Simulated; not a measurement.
**(10−10) slab of wurtzite AgI, 13.2 Å thick as cut, bare faces**

Aim: relax the faces, then place the frontier levels against the vacuum by PBEsol, HSE06 and r²SCAN.

Method: density functional theory, PAW datasets, plane waves.

**1. The starting cell**

16 atoms (8 Ag, 8 I); a = 7.454 Å, b = 4.560 Å, c = 26.163 Å, α = 90.00°, β = 90.00°, γ = 90.00°. All atoms were shaken off their sites by about 0.02 Å along each axis.

Plan of the steps: (2) PBEsol relaxation at a 4×6×1 mesh, on 1 × NVIDIA GB300 Max-Q with 8 threads of Arm Neoverse-V2; (3) HSE06 single point at a 3×4×1 mesh, on 1 × NVIDIA GB300 Max-Q with 8 threads of Arm Neoverse-V2; (4) r²SCAN single point at a 3×4×1 mesh, on 1 × NVIDIA GB300 Max-Q with 8 threads of Arm Neoverse-V2.

Coordinates:

```
Ag I
1.0
     0.00000    0.00000    7.45389
     4.55990    0.00000    0.00000
     0.00000   26.16330    0.00000
Ag I
8 8
Direct
  0.99514 0.99963 0.29803
  0.99833 0.49941 0.44998
  0.00226 0.00580 0.60049
  0.99546 0.50704 0.75117
  0.49696 0.50664 0.24755
  0.50243 0.99726 0.40005
  0.50156 0.49807 0.55082
  0.50080 0.00787 0.70210
  0.37665 0.99273 0.29849
  0.37568 0.50112 0.44857
  0.37497 0.00126 0.59960
  0.37589 0.50024 0.75156
  0.87685 0.49957 0.24772
  0.87507 0.00917 0.39912
  0.87482 0.49778 0.55007
  0.87559 0.99180 0.70225
```

**2. Relaxing the atoms with PBEsol**

Input file in.yaml:

```yaml
crystal:
  lattice:
    - [0.000000, 0.000000, 7.453887]
    - [4.559901, 0.000000, 0.000000]
    - [0.000000, 26.163303, 0.000000]
  atoms:
    - { symbol: Ag, position: [0.995140, 0.999628, 0.298033] }
    - { symbol: Ag, position: [0.998330, 0.499407, 0.449984] }
    - { symbol: Ag, position: [0.002261, 0.005797, 0.600485] }
    - { symbol: Ag, position: [0.995460, 0.507036, 0.751173] }
    - { symbol: Ag, position: [0.496957, 0.506641, 0.247549] }
    - { symbol: Ag, position: [0.502433, 0.997259, 0.400046] }
    - { symbol: Ag, position: [0.501557, 0.498074, 0.550823] }
    - { symbol: Ag, position: [0.500800, 0.007868, 0.702105] }
    - { symbol: I, position: [0.376650, 0.992727, 0.298485] }
    - { symbol: I, position: [0.375680, 0.501119, 0.448574] }
    - { symbol: I, position: [0.374970, 0.001256, 0.599603] }
    - { symbol: I, position: [0.375892, 0.500242, 0.751562] }
    - { symbol: I, position: [0.876850, 0.499575, 0.247716] }
    - { symbol: I, position: [0.875069, 0.009174, 0.399116] }
    - { symbol: I, position: [0.874817, 0.497782, 0.550069] }
    - { symbol: I, position: [0.875587, 0.991804, 0.702255] }
kpoints:
  mp_grid: { grid: [4, 6, 1] }
hamiltonian:
  xc: pbesol
scf:
  occupations: { method: fermi_dirac, width: 0.01 }
relax:
  f_tol: 0.03
  max_steps: 80
  escape_saddle: false
  adjacent_minimum: "off"
output:
  forces: true
  eigenvalues: true
  populations: true
```

Command:

```bash
$ dft run in.yaml --threads 8 --pin off --max-ram 118750MiB --runs-dir r --events-out ev --progress --plain --backend cuda --devices 0,
```

From the report of the run (the log itself wasn't saved):

```
                           item             value
                    plane waves             17433
                       k points                14
                          bands               173
                      electrons               288
SCF iterations of the last step                 6
               free energy (eV)      -119638.8807
        E at zero smearing (eV)      -119638.8807
              Fermi energy (eV)             2.817
           largest force (eV/Å)  0.022 on atom 10
```

Run time: 23 s. Hardware: 1 × NVIDIA GB300 Max-Q with 8 threads of Arm Neoverse-V2, shared host; peak host memory 2.4 GiB.

Recorded steps of the relaxation:

```
accepted step  energy change (eV)  largest force component (eV/Å)  SCF cycles
            1               0.000                           0.530           6
            2              -0.289                           0.367           6
            3              -0.459                           0.268           6
            4              -0.569                           0.163           5
            5              -0.627                           0.084           6
            6              -0.650                           0.022           6
            7              -0.650                           0.022           3
            8              -0.652                           0.015           7
            9              -0.652                           0.020           6
```

Largest shifts, less the median shift:

```
atom  shift (Å)      dx      dy      dz
 Ag5      1.084  -0.035   0.979   0.463
 Ag4      1.065  -0.037  -0.953   0.475
 Ag8      0.210  -0.035   0.030  -0.205
 I12      0.169  -0.001   0.149   0.081
 Ag1      0.169   0.001  -0.042  -0.164
 I13      0.156   0.001  -0.138   0.073
 I16      0.120   0.033  -0.047  -0.105
  I9      0.119   0.029   0.022  -0.114
```

Bonds in the relaxed cell, counted within a distance cut:

```
pair  count  mean (Å)  spread (Å)  least   most
Ag–I     30     2.782       0.044  2.683  2.895
```

Spacing of the frontier levels at a 4×6×1 mesh: 1.49 eV (2.071 to 3.563 eV).

The top filled level lies 5.43 eV and the lowest empty level 3.93 eV below the vacuum level.

**3. HSE06 single point**

Input file in.yaml:

```yaml
crystal:
  lattice:
    - [0.000000, 0.000000, 7.453887]
    - [4.559901, 0.000000, 0.000000]
    - [0.000000, 26.163303, 0.000000]
  atoms:
    - { symbol: Ag, position: [0.968952, 0.001024, 0.296429] }
    - { symbol: Ag, position: [0.997462, 0.501112, 0.449111] }
    - { symbol: Ag, position: [0.995473, 0.001331, 0.601504] }
    - { symbol: Ag, position: [0.054953, 0.500098, 0.714732] }
    - { symbol: Ag, position: [0.554907, 0.500150, 0.284964] }
    - { symbol: Ag, position: [0.495447, 0.001460, 0.398230] }
    - { symbol: Ag, position: [0.497583, 0.501330, 0.550581] }
    - { symbol: Ag, position: [0.469069, 0.001258, 0.703248] }
    - { symbol: I, position: [0.357154, 0.000224, 0.299298] }
    - { symbol: I, position: [0.371956, 0.501393, 0.449743] }
    - { symbol: I, position: [0.370514, 0.001277, 0.600474] }
    - { symbol: I, position: [0.382492, 0.501135, 0.757232] }
    - { symbol: I, position: [0.882457, 0.500970, 0.242445] }
    - { symbol: I, position: [0.870596, 0.001160, 0.399196] }
    - { symbol: I, position: [0.872164, 0.501273, 0.549963] }
    - { symbol: I, position: [0.857276, 0.000194, 0.700428] }
kpoints:
  mp_grid: { grid: [3, 4, 1] }
hamiltonian:
  xc: hse06
scf:
  occupations: { method: fermi_dirac, width: 0.01 }
output:
  forces: true
  eigenvalues: true
  populations: true
  eigenstates: { kpoints: [[0, 0, 0]], e_range: [-4.0, 4.0], localisation: true }
```

Command:

```bash
$ dft run in.yaml --threads 8 --pin off --max-ram 118750MiB --runs-dir r --events-out ev --progress --plain --backend cuda --devices 0,
```

From the report of the run (the log itself wasn't saved):

```
                   item             value
            plane waves             17433
               k points                 7
                  bands               173
              electrons               288
         SCF iterations                19
   outer exchange loops                 3
       free energy (eV)      -120896.6431
E at zero smearing (eV)      -120896.6431
      Fermi energy (eV)             2.782
   largest force (eV/Å)  0.370 on atom 12
```

Run time: 43 s. Hardware: 1 × NVIDIA GB300 Max-Q with 8 threads of Arm Neoverse-V2, shared host; peak host memory 4.7 GiB.

Spacing of the frontier levels at a 3×4×1 mesh: 2.68 eV (1.442 to 4.123 eV).

The largest force by HSE06 is 0.37 eV/Å, on I12: the geometry is not this level's minimum.

Planar mean of the electrostatic potential energy along c, from the vacuum level:

```
z (Å)  v (eV)
 0.00    0.00
 0.44    0.00
 0.87    0.00
 1.31    0.00
 1.74    0.00
 2.18    0.00
 2.62    0.00
 3.05    0.00
 3.49    0.00
 3.92   -0.02
 4.36   -0.07
 4.80   -0.26
 5.23   -0.95
 5.67   -2.66
 6.10   -3.34
 6.69   -5.75
 7.12   -9.67
 7.56  -10.45
 7.99   -8.86
 8.43   -5.82
 8.87   -2.62
 9.30   -2.21
 9.74   -4.81
10.17   -6.78
10.61   -7.60
11.05   -8.98
11.48   -7.97
11.92   -6.90
12.35   -5.36
12.79   -2.50
13.23   -2.03
13.66   -4.47
14.10   -6.60
14.54   -7.54
14.97   -8.95
15.41   -8.04
15.84   -7.03
16.28   -5.67
16.72   -2.76
17.15   -2.15
17.59   -4.68
18.02   -8.07
18.46  -10.13
18.90  -10.31
19.33   -7.04
19.91   -3.50
20.35   -3.02
20.79   -1.43
21.22   -0.38
21.66   -0.10
22.09   -0.03
22.53   -0.01
22.97    0.00
23.40    0.00
23.84    0.00
24.27    0.00
24.71    0.00
25.15    0.00
25.58    0.00
26.02    0.00
```

The top filled level lies 6.12 eV and the lowest empty level 3.44 eV below the vacuum level.

**4. Single point with r²SCAN**

Edit in.yaml of step 3 so:

```diff
@@ -25,3 +25,3 @@
 hamiltonian:
-  xc: hse06
+  xc: r2scan
 scf:
```

Command:

```bash
$ dft run in.yaml --threads 8 --pin off --max-ram 118750MiB --runs-dir r --events-out ev --progress --plain --backend cuda --devices 0,
```

From the report of the run (the log itself wasn't saved):

```
                   item             value
            plane waves             22597
               k points                 7
                  bands               173
              electrons               288
         SCF iterations                 8
       free energy (eV)      -121060.0099
E at zero smearing (eV)      -121060.0099
      Fermi energy (eV)             2.924
   largest force (eV/Å)  0.364 on atom 12
```

Run time: 4.7 s. Hardware: 1 × NVIDIA GB300 Max-Q with 8 threads of Arm Neoverse-V2, shared host; peak host memory 4 GiB.

At a 3×4×1 mesh the filled levels end at 1.904 eV and the empty ones begin at 3.945 eV, a spacing of 2.04 eV.

The largest force by r²SCAN is 0.36 eV/Å, on I12: the geometry is not this level's minimum.

The top filled level lies 5.65 eV and the lowest empty level 3.61 eV below the vacuum level.

**5. What came out**

| level | time | k points | top filled to lowest empty (eV) | top filled below vacuum (eV) |
| --- | --- | --- | --- | --- |
| PBEsol, relaxation | 23 s (GPU) | 4×6×1 | 1.49 | 5.43 |
| HSE06 | 43 s (GPU) | 3×4×1 | 2.68 | 6.12 |
| r²SCAN | 4.7 s (GPU) | 3×4×1 | 2.04 | 5.65 |

```
     quantity                             value
   relaxation  9 recorded steps, 0.65 eV gained
largest shift                      1.08 Å (Ag5)
   mean bonds                      Ag–I 2.782 Å
```

The relaxation lowers the energy by 0.65 eV; the largest shift is 1.08 Å (Ag5). At the same k points, r²SCAN gives a spacing 0.64 eV smaller than the 2.68 eV of HSE06. Rows on different k points differ by sampling as well as by level. Exact exchange costs time: HSE06 ran about 9.2 times as long as r²SCAN on the same kind of device. No spin–orbit coupling is included; with elements this heavy it would shift the edges.
